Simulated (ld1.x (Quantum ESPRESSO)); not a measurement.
# Terbium: generating and testing a TM potential

Task: generate the file, and judge it by its errors in other configurations, its logarithmic derivatives, its ghosts and its cutoff.

Method: ld1.x (Quantum ESPRESSO) 7.5, PBE, scalar-relativistic.

## (1) The atom and the settings

Typed settings, in words:

* element: terbium (Tb, Z = 65)
* type: norm-conserving Troullier–Martins (Kleinman–Bylander form)
* frozen core: [Xe]
* valence charge: 11
* reference configuration: 4f9 5d0 6s2 6p0
* partial waves: 6s (bound): rc 3.05 bohr; 6p (bound, empty): rc 3.20 bohr; 5d (bound, empty): rc 2.80 bohr; 4f (bound): rc 1.30 bohr
* local potential: all-electron potential smoothed inside 1.25 bohr (lloc = -1)
* core correction: not asked for

An earlier all-electron run gives the scale for the radii.

All-electron outer shells of the reference configuration (PBE, scalar-relativistic, ld1.x):

| shell | level (eV) | outermost node (bohr) | outermost maximum (bohr) |
| --- | --- | --- | --- |
| 5s | -47.48 | 0.64 | 1.18 |
| 5p | -24.83 | 0.69 | 1.35 |
| 6s | -3.70 | 1.60 | 3.54 |
| 4f | -3.03 | – | 0.56 |
| 5d | -1.30 | 0.78 | 2.12 |
| 6p | -1.17 | 1.96 | 4.83 |

## (2) The generation run

Contents of Tb.in:

```
 &input
   title='Tb', zed=65., rel=1, dft='PBE', iswitch=3,
   config='[Xe] 4f9 5d0 6s2 6p0',
   nld=4, rlderiv=3.50, eminld=-2.0, emaxld=5.0, deld=0.02
 /
 &inputp
   pseudotype=2, tm=.true., lloc=-1, rcloc=1.25,
   nlcc=.false.,
   file_pseudopw='Tb.UPF', file_wfcaegen='ae.wfc', file_wfcncgen='nc.wfc', file_beta='beta', file_chi='chi'
 /
4
6S  1  0   2.00   0.00  3.05  3.05  0.0
6P  2  1   0.00   0.00  3.20  3.20  0.0
5D  3  2   0.00   0.00  2.80  2.80  0.0
4F  4  3   9.00   0.00  1.30  1.30  0.0
 &test
   configts(1)='4f9 5d0 6s2 6p0'
 /
```

Run with:

```sh
$ ld1.x < Tb.in > Tb.out
```

The output, Tb.out (without the banner and most projector matrices):

```text
     Program LD1 v.7.5
     --------------------------- All-electron run ----------------------------

     Tb
     scalar relativistic calculation

     atomic number is 65.00
     dft =PBE   lsd =0 sic =0 latt =0  beta=0.20 tr2=1.0E-14
     Exchange-correlation= PBE
                           (   1   4   3   4   0   0   0)
     mesh =1263 r(mesh) =  99.54529 a.u. xmin = -7.00 dx = 0.01250
     1 Ry =  13.60569312 eV, c = 137.03599908

     n l     nl                  e(Ry)          e(Ha)          e(eV)
     1 0     1S 1( 2.00)     -3811.8057     -1905.9029    -51862.2592
     2 0     2S 1( 2.00)      -631.8709      -315.9354     -8597.0414
     2 1     2P 1( 6.00)      -561.4285      -280.7143     -7638.6239
     3 0     3S 1( 2.00)      -140.1452       -70.0726     -1906.7726
     3 1     3P 1( 6.00)      -118.4253       -59.2126     -1611.2582
     4 0     4S 1( 2.00)       -27.7556       -13.8778      -377.6348
     4 1     4P 1( 6.00)       -20.6065       -10.3033      -280.3658
     3 2     3D 1(10.00)       -90.1443       -45.0722     -1226.4764
     5 0     5S 1( 2.00)        -3.4900        -1.7450       -47.4834
     5 1     5P 1( 6.00)        -1.8249        -0.9125       -24.8292
     4 2     4D 1(10.00)       -10.7983        -5.3992      -146.9188
     4 3     4F 1( 9.00)        -0.2226        -0.1113        -3.0293
     5 2     5D 1( 0.00)        -0.0956        -0.0478        -1.3001
     6 0     6S 1( 2.00)        -0.2723        -0.1361        -3.7045
     6 1     6P 1( 0.00)        -0.0861        -0.0431        -1.1719

     final scf error:  9.3E-15 reached in  29 iterations

     Etot =  -23417.890058 Ry,  -11708.945029 Ha, -318616.625721 eV

     Ekin =   25206.987023 Ry,   12603.493512 Ha,  342958.529995 eV
     Encl =  -57232.422066 Ry,  -28616.211033 Ha, -778686.771319 eV
     Eh   =    9119.289929 Ry,    4559.644965 Ha,  124074.260275 eV
     Exc  =    -511.744945 Ry,    -255.872472 Ha,   -6962.644673 eV

     normalization and overlap integrals

     s(1S/1S) =  1.000000  <r> =   0.0215  <r2> =    0.0006  r(max) =   0.0136
     s(2S/2S) =  1.000000  <r> =   0.0915  <r2> =    0.0099  r(max) =   0.0772
     s(2P/2P) =  1.000000  <r> =   0.0809  <r2> =    0.0080  r(max) =   0.0632
     s(3S/3S) =  1.000000  <r> =   0.2393  <r2> =    0.0655  r(max) =   0.2205
     s(3P/3P) =  1.000000  <r> =   0.2381  <r2> =    0.0657  r(max) =   0.2150
     s(4S/4S) =  1.000000  <r> =   0.5414  <r2> =    0.3309  r(max) =   0.5031
     s(4P/4P) =  1.000000  <r> =   0.5736  <r2> =    0.3743  r(max) =   0.5289
     s(3D/3D) =  1.000000  <r> =   0.2165  <r2> =    0.0551  r(max) =   0.1761
     s(5S/5S) =  1.000000  <r> =   1.3267  <r2> =    1.9829  r(max) =   1.1772
     s(5P/5P) =  1.000000  <r> =   1.5733  <r2> =    2.8232  r(max) =   1.3507
     s(4D/4D) =  1.000000  <r> =   0.6238  <r2> =    0.4517  r(max) =   0.5491
     s(4F/4F) =  1.000000  <r> =   0.9101  <r2> =    1.1651  r(max) =   0.5561
     s(5D/5D) =  1.000000  <r> =   3.4626  <r2> =   15.4701  r(max) =   2.1183
     s(6S/6S) =  1.000000  <r> =   4.1636  <r2> =   19.7612  r(max) =   3.5364
     s(6P/6P) =  1.000000  <r> =   5.9742  <r2> =   41.2636  r(max) =   4.8337

     ------------------------ End of All-electron run ------------------------

     --------------------- Generating NC pseudopotential ---------------------

      Generating local potential from pseudized AE potential:
      Matching radius rcloc =   1.2500

      Local pseudo, rcloc= 1.253 Estimated cut-off energy=    15.82 Ry

      Wfc   6S  rcut= 3.082  Using Troullier-Martins method

      Wfc   6P  rcut= 3.240  Using Troullier-Martins method

      Wfc   5D  rcut= 2.789  Using Troullier-Martins method

      Wfc   4F  rcut= 1.285  Using Troullier-Martins method

     ------------------- End of pseudopotential generation -------------------

     [... the all-electron block is printed once more ...]


     Computing logarithmic derivative in   3.51445
     Computing logarithmic derivative in   3.51445
     Computing the partial wave expansion
     R is outside the sphere for l=    0 j= 0.00
     R is outside the sphere for l=    1 j= 0.00
     R is outside the sphere for l=    2 j= 0.00
     R is outside the sphere for l=    3 j= 0.00

     ---------------------- Testing the pseudopotential ----------------------

     Tb
     scalar relativistic calculation

     atomic number is 65.00   valence charge is 11.00
     dft =PBE   lsd =0 sic =0 latt =0  beta=0.20 tr2=1.0E-14
     mesh =1263 r(mesh) =  99.54529 xmin = -7.00 dx = 0.01250

     n l     nl             e AE (Ry)        e PS (Ry)    De AE-PS (Ry)
     4 3     4F   1( 9.00)       -0.22265       -0.22264       -0.00001
     3 2     5D   1( 0.00)       -0.09556       -0.09556       -0.00000
     1 0     6S   1( 2.00)       -0.27228       -0.27228        0.00000
     2 1     6P   1( 0.00)       -0.08613       -0.08613       -0.00000

     eps = 7.6E-15  iter = 18

     Etot =  -23417.890058 Ry,  -11708.945029 Ha, -318616.625721 eV
     Etotps =   -89.414499 Ry,     -44.707249 Ha,   -1216.546234 eV

     Ekin =     260.128932 Ry,     130.064466 Ha,    3539.234424 eV
     Encl =    -312.065965 Ry,    -156.032982 Ha,   -4245.873753 eV
     Ehrt =      91.405941 Ry,      45.702971 Ha,    1243.641190 eV
     Ecxc =     -15.535720 Ry,      -7.767860 Ha,    -211.374233 eV
     Epseu=    -113.347688 Ry,     -56.673844 Ha,   -1542.173862 eV

     ---------------------- End of pseudopotential test ----------------------
```

Wall time 3.7 s (1 thread of Neoverse-V1, shared host). This counts the later configuration tests of the new file too.

All-electron and pseudo partial waves u(r) = r·R(r), from the program's wave files:

```csv
r (bohr),6p AE,6p PS
0.160,-0.0652,0.0031
0.320,0.0452,0.0122
0.480,0.0965,0.0258
0.640,0.0228,0.0423
0.800,-0.0734,0.0595
0.960,-0.1417,0.0754
1.120,-0.1727,0.0888
1.280,-0.1717,0.0993
1.440,-0.1478,0.1071
1.600,-0.1092,0.1135
1.760,-0.0623,0.1197
1.920,-0.0117,0.1274
2.080,0.0395,0.1380
2.240,0.0894,0.1527
2.400,0.1367,0.1724
2.560,0.1808,0.1975
2.720,0.2213,0.2272
2.880,0.2582,0.2594
3.040,0.2915,0.2915
3.200,0.3212,0.3212
3.360,0.3475,0.3475
3.520,0.3704,0.3704
3.680,0.3901,0.3901
3.840,0.4066,0.4066
4.000,0.4202,0.4202
4.160,0.4309,0.4309
```

[end of part 1 of 2]
